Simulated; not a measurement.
# Ge2Mo: a trial structure relaxed, part 2 of 2

The task: take a trial cell of Ge2Mo to zero force and stress.

DFT PBE, scalar-relativistic, plane waves, PAW. Earlier steps stand in the parts before.

### 4 Spin check on a coarse mesh

Contents of input.yaml:

```yaml
crystal:
  lattice:
    - [5.5215158894, 0.0, 0.0]
    - [0.0, 5.5215158894, 0.0]
    - [0.0, 0.0, 5.5215158894]
  atoms:
    - { symbol: Ge, position: [0.75, 0.75, 0.75] }
    - { symbol: Ge, position: [0.25, 0.25, 0.75] }
    - { symbol: Ge, position: [0.25, 0.75, 0.25] }
    - { symbol: Ge, position: [0.75, 0.25, 0.25] }
    - { symbol: Mo, position: [0.5, 0.5, 0.5], spin: 1.0 }
    - { symbol: Mo, position: [0.0, 0.0, 0.0], spin: 1.0 }
basis:
  ecutwfc: 420
kpoints:
  mp_grid: { grid: [4, 4, 4] }
hamiltonian:
  xc: pbe
scf:
  occupations: { method: gaussian, width: 0.1 }
  lower_state_search: "off"
output:
  forces: true
  stress: true
  eigenvalues: true
  populations: true
magnetization:
  spin_polarized: true
```

Run with:

```
$ dft run input.yaml --threads 1 --pin off --max-ram 2560MiB --backend cpu --events-out ev --progress --plain --runs-dir out
```

What it wrote, shortened:

```text
[...]
SCF converged after 18 iterations
Magnetization: 0.0000 μB (42.0000 up, 42.0000 down)
Absolute magnetization: 0.0000 μB (∫|ρ↑−ρ↓|, with the PAW one-centre terms)
Spin contamination: 0.0000 ħ² per cell (⟨S²⟩ above its minimum at these occupations)
Per-site moments (μB) at R_I (Å): [(-4.777112272063855e-7, 0.98624068694659), (-4.777112271292825e-7, 0.98624068694659), (-4.777112271844395e-7, 0.98624068694659), (-4.777112271502845e-7, 0.98624068694659), (7.233773051003277e-6, 0.98624068694659), (7.23377305087545e-6, 0.98624068694659)]
Free energy (F): -27085.898633 eV
[...]
E sigma→0 (E₀):  -27085.884444 eV
Entropy (-TS):   -0.028378 eV (-4.730 meV/atom)
Fermi energy:    6.971463 eV
[...]
--- Forces (eV/Å), atoms counted from 1 ---
  atom   1  Ge     0.00000000     0.00000000     0.00000000
  atom   2  Ge     0.00000000     0.00000000     0.00000000
  atom   3  Ge     0.00000000    -0.00000000     0.00000000
  atom   4  Ge     0.00000000    -0.00000000    -0.00000000
  atom   5  Mo     0.00000000    -0.00000000     0.00000000
  atom   6  Mo     0.00000000    -0.00000000     0.00000000
[...]
--- Stress (GPa, compression-positive) ---
        0.355306       0.000000       0.000000
       -0.000000       0.355306       0.000000
       -0.000000       0.000000       0.355306
  P = ⅓ Tr σ = 0.3553 GPa (3.553 kbar)
--- Band table (eV; the first three rows and the last of 20) ---
[...]
--- Löwdin populations: 6 sites ---
  site symbol       q [e]    m [muB]
     0     Ge     13.9586    -0.0000
     1     Ge     13.9586    -0.0000
     2     Ge     13.9586    -0.0000
     3     Ge     13.9586    -0.0000
     4     Mo     14.0075     0.0000
     5     Mo     14.0075     0.0000
  spilling = 0.001794 (of n_electrons = 84.000000)
```

Wall time 16 s (1 thread of Intel Xeon at 2.80GHz (Skylake/Cascade Lake), shared host); peak memory 0.55 GiB.

Per atom:

```
atom  Löwdin electrons
 Ge1             13.96
 Ge2             13.96
 Ge3             13.96
 Ge4             13.96
 Mo5             14.01
 Mo6             14.01
```

The Löwdin counts miss 0.15 of the 84 electrons, which the atomic orbitals do not span, so they are no charges.

The same cell is solved with trial moments on Mo. The largest site moment that stays is 0.00 μB and the cell's total 0.00 μB. The workflow keeps spin only above 0.25 μB on a site, so the next run goes without spin.

### 5 Relaxation on the finer mesh

The end of the coarse run is made exact in the group found at a tolerance of 0.06 Å and reduced to its primitive cell.

Contents of input.yaml:

```yaml
crystal:
  lattice:
    - [5.5215158894, 0.0, 0.0]
    - [0.0, 5.5215158894, 0.0]
    - [0.0, 0.0, 5.5215158894]
  atoms:
    - { symbol: Ge, position: [0.75, 0.75, 0.75] }
    - { symbol: Ge, position: [0.25, 0.25, 0.75] }
    - { symbol: Ge, position: [0.25, 0.75, 0.25] }
    - { symbol: Ge, position: [0.75, 0.25, 0.25] }
    - { symbol: Mo, position: [0.5, 0.5, 0.5] }
    - { symbol: Mo, position: [0.0, 0.0, 0.0] }
basis:
  ecutwfc: 420
kpoints:
  mp_grid: { grid: [8, 8, 8] }
hamiltonian:
  xc: pbe
scf:
  occupations: { method: gaussian, width: 0.1 }
output:
  forces: true
  stress: true
  eigenvalues: true
relax:
  adjacent_minimum: "off"
  f_tol: 0.01
  max_steps: 80
  cell: { stress_tol: 0.05 }
```

Run with:

```
$ dft run input.yaml --threads 1 --pin off --max-ram 2560MiB --backend cpu --events-out ev --progress --plain --runs-dir out
```

What it wrote, shortened:

```text
Warning: RAYON_NUM_THREADS=1 ignored (pool sized by the plan → 1); use --threads N
[...]
[... 4 set-up lines as earlier in the session ...]
[...]
Crystal: 6 atoms, lattice volume = 168.335 Å³
Basis set: ecut = 420 eV, 3287 PW (Γ), exchange–correlation on 80×80×80 points (8 copies of the dense FFT grid, shifted against one another)
Bands: 51, of which v1, the nominal top of the filled ones, is band 42 counted from 1 (41 counted from 0)
Symmetry: 48 space group operations
Space group: Pn-3m (ITA 224), of the structure as read, at distance tolerance 5.5e-5 Å
k-points: 35 of 512
[...]
SCF iter   1: F=—  HF=-27085.873907 eV  |F-HF|=—  |Δ(HF+E_count)|=         —  Δρ=7.48e-3  dr2=5.62e-2  ethr=1.77e-3  ⟨swp⟩=6.3  Hψ=6084  notcnv=0
[...]
--- Band table (eV; the first three rows and the last of 35) ---
[...]
--- Relaxed structure (3 steps of the walk, 3 accepted, 1 SCFs on fresh bases) ---
  F+E_penalty+E_count = -27085.87554516 eV   max|allowed force component| = 4.067e-17 eV/Å   (the final SCF, on the basis selected at the relaxed cell)
  cell:  # Å, volume = 169.2468 Å³
    - [5.531464490083749, 8.024708101613482e-36, -9.62964972193618e-35]
    - [8.024708101613482e-36, 5.531464490083749, 0.0]
    - [-9.62964972193618e-35, 0.0, 5.531464490083749]
  atoms:
    - { symbol: Ge, position: [0.7499999999999999, 0.7499999999999999, 0.7499999999999999] }
    - { symbol: Ge, position: [0.24999999999999997, 0.24999999999999997, 0.7499999999999999] }
    - { symbol: Ge, position: [0.24999999999999997, 0.7499999999999999, 0.24999999999999997] }
    - { symbol: Ge, position: [0.7499999999999999, 0.24999999999999997, 0.24999999999999997] }
    - { symbol: Mo, position: [0.49999999999999994, 0.49999999999999994, 0.49999999999999994] }
    - { symbol: Mo, position: [9.58682683934356e-36, 2.100548320503623e-37, -2.980507752065951e-37] }
```

It took 54 s on 1 thread of Intel Xeon at 2.80GHz (Skylake/Cascade Lake), shared host; peak memory 0.61 GiB.

The steps of the relaxation:

| step | E - E(step 1) (eV/cell) | largest force component (eV/Å) | pressure (GPa) | volume (Å³) |
| --- | --- | --- | --- | --- |
| 1 | 0.0000 | 0.0000 | 0.36 | 168.34 |
| 2 | -0.0008 | 0.0000 | -0.08 | 169.44 |
| 3 | -0.0009 | 0.0000 | 0.00 | 169.25 |
| 4 | -0.0010 | 0.0000 | 0.00 | 169.25 |

Step 1 is the start. Step 4 repeats the geometry before it on a plane-wave basis chosen anew for that cell, so its energy need not be comparable with the rows above.

|  | before | after | change |
| --- | --- | --- | --- |
| a (Å) | 5.522 | 5.531 | +0.2 % |
| b (Å) | 5.522 | 5.531 | +0.2 % |
| c (Å) | 5.522 | 5.531 | +0.2 % |
| volume (Å³/atom) | 28.06 | 28.21 | +0.5 % |
| shortest distance (Å) | 2.391 | 2.395 | +0.2 % |
| space group (0.01 Å) | Pn-3m | Pn-3m | same |

Forces and stress were held to the start's 48 operations: a distortion of lower symmetry was not tested.

### 6 Results

The summary covers parts 1 to 2. Changes of volume or cell count from the first structure of part 1.

| quantity | value |
| --- | --- |
| symmetry at the end (tolerance 0.05 Å) | space group Pn-3m (No. 224) |
| conventional cell | a = 5.531 Å, b = 5.531 Å, c = 5.531 Å, α = 90.00°, β = 90.00°, γ = 90.00° |
| volume | 28.21 Å³/atom |
| energy over the elements | +1.02 eV/atom |
| gap on the mesh | none (metal) |

What this shows: The symmetry goes from space group P-43m (No. 215) to space group Pn-3m (No. 224), and the volume per atom grows by 49.6 % from the first guess. With a positive formation energy it can't be a ground state. No finished test with a distortion of lower symmetry is shown, so the end may be a saddle point. Other magnetic orders were not searched.
